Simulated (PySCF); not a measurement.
# Tb(SH)4: other functionals and bases at one geometry

The task here is to estimate one member of a computed series from the others.

The runs use PySCF 2.14.0; several levels, as the steps say, no spin–orbit coupling.

1 further run of the same task is left out (for a known fault of the program).

## Starting geometry

9 atoms, charge 0, spin multiplicity 1.

Bond lengths: Tb1–S2 2.492 Å, Tb1–H3 2.848 Å, Tb1–S4 2.492 Å, Tb1–H5 2.848 Å, Tb1–S6 2.492 Å, Tb1–H7 2.848 Å, Tb1–S8 2.492 Å, Tb1–H9 2.848 Å, S2–H3 1.358 Å, S4–H5 1.358 Å, S6–H7 1.358 Å, S8–H9 1.358 Å. Angles: S2–Tb1–H3 28.5°, S2–Tb1–S4 110.4°, S2–Tb1–H5 90.5°, S2–Tb1–S6 109.0°, S2–Tb1–H7 136.7°, S2–Tb1–S8 109.0°, S2–Tb1–H9 98.2°, H3–Tb1–S4 90.5°, H3–Tb1–H5 80.7°, H3–Tb1–S6 98.2°, H3–Tb1–H7 125.5°, H3–Tb1–S8 136.7°, H3–Tb1–H9 125.5°, S4–Tb1–H5 28.5°, S4–Tb1–S6 109.0°, S4–Tb1–H7 98.2°, S4–Tb1–S8 109.0°, S4–Tb1–H9 136.7° and more.

As a file:

```
Tb    0.0000    0.0000    0.0000
S     1.3678    1.5219    1.4222
H     1.7833    0.4679    2.1710
S    -1.3678   -1.5219    1.4222
H    -1.7833   -0.4679    2.1710
S     1.5219   -1.3678   -1.4222
H     0.4679   -1.7833   -2.1710
S    -1.5219    1.3678   -1.4222
H    -0.4679    1.7833   -2.1710
```

Formal oxidation states: Tb +4. Each metal's 7 4f electrons lie in its core potential, so multiplicities, spins and levels count the valence alone. An earlier session relaxed this geometry at PBE0, Tb lcecp-2-SVP with ECP53, S def2-SVP, H def2-SVP (singlet, point group S4).

At PBE0 on the finer grid: E = -1637.662873 Eh, frontier levels not given, since the 4f levels lie in the core, Mulliken charge on Tb1 +0.64 e, largest force component 0.004 eV/Å. 

Levels to run: TPSSh; wB97X; PBE0, TZVP. Hardware: 2 threads of Intel Xeon 6975P-C (Granite Rapids), shared host.

The first run:

The input, run.py (the lines that set the calculation):

```python
mol = gto.M(atom='''
Tb     0.00000     0.00000     0.00001
S      1.36780     1.52195     1.42223
H      1.78333     0.46792     2.17103
S     -1.36780    -1.52195     1.42223
H     -1.78333    -0.46792     2.17103
S      1.52194    -1.36781    -1.42222
H      0.46788    -1.78332    -2.17104
S     -1.52194     1.36781    -1.42222
H     -0.46788     1.78332    -2.17104''',
    basis={'Tb': 'lcecp-2-SVP', 'S': 'def2-SVP', 'H': 'def2-SVP'},
    ecp={'Tb': 'lcecp-2-SVP'},
    charge=0, spin=0)
mf = dft.RKS(mol, xc='TPSSH')
mf.grids.atom_grid = (75, 302)  # f atoms: unpruned, at least (60, 302)
mf = mf.density_fit()  # fitting sets: Tb AutoAux, S def2-universal-JKFIT, H def2-universal-JKFIT
mf.conv_tol = 1e-08; mf.max_cycle = 55
mf.kernel(dm0)  # dm0: the density of the relaxed state
```

The run is started by

```console
$ OMP_NUM_THREADS=2 python run.py
```

Steps of the session up to this table: TPSSh; wB97X; PBE0, TZVP.

One table of the session follows, with a row left open; its other results are not shown here.

| level | charge on Tb1 (e) |
| --- | --- |
| PBE0 (relaxed here) | 0.64 |
| TPSSh | ? |
| wB97X | 0.66 |
| PBE0, TZVP | 1.16 |

**Question.** Estimate the row for TPSSh.

As computed: charge on Tb1 (e): 0.68. In the column «charge on Tb1 (e)» it lies between wB97X (0.66) and PBE0, TZVP (1.16).

Times are on 2 threads of Intel Xeon 6975P-C (Granite Rapids), shared host; the first row also made further properties.

The largest leftover force, 0.15 eV/Å with PBE0, TZVP, stands at a geometry relaxed at another level. The Mulliken charge on Tb spans +0.64 to +1.16 e over the levels. With 4f in the core, its levels are missing from HOMO and gap, and its count is fixed, so no charge can pass from the ligands into it. Total energies of different levels can't be compared. Spin–orbit coupling is left out throughout.

Time and hardware: 5 timed runs behind this (inputs of 9 atoms) took 12 s to 2.6 min of wall time each (median 21 s), on 2 threads of Intel Xeon 6975P-C (Granite Rapids). The machines were shared with other jobs, which can slow a run.
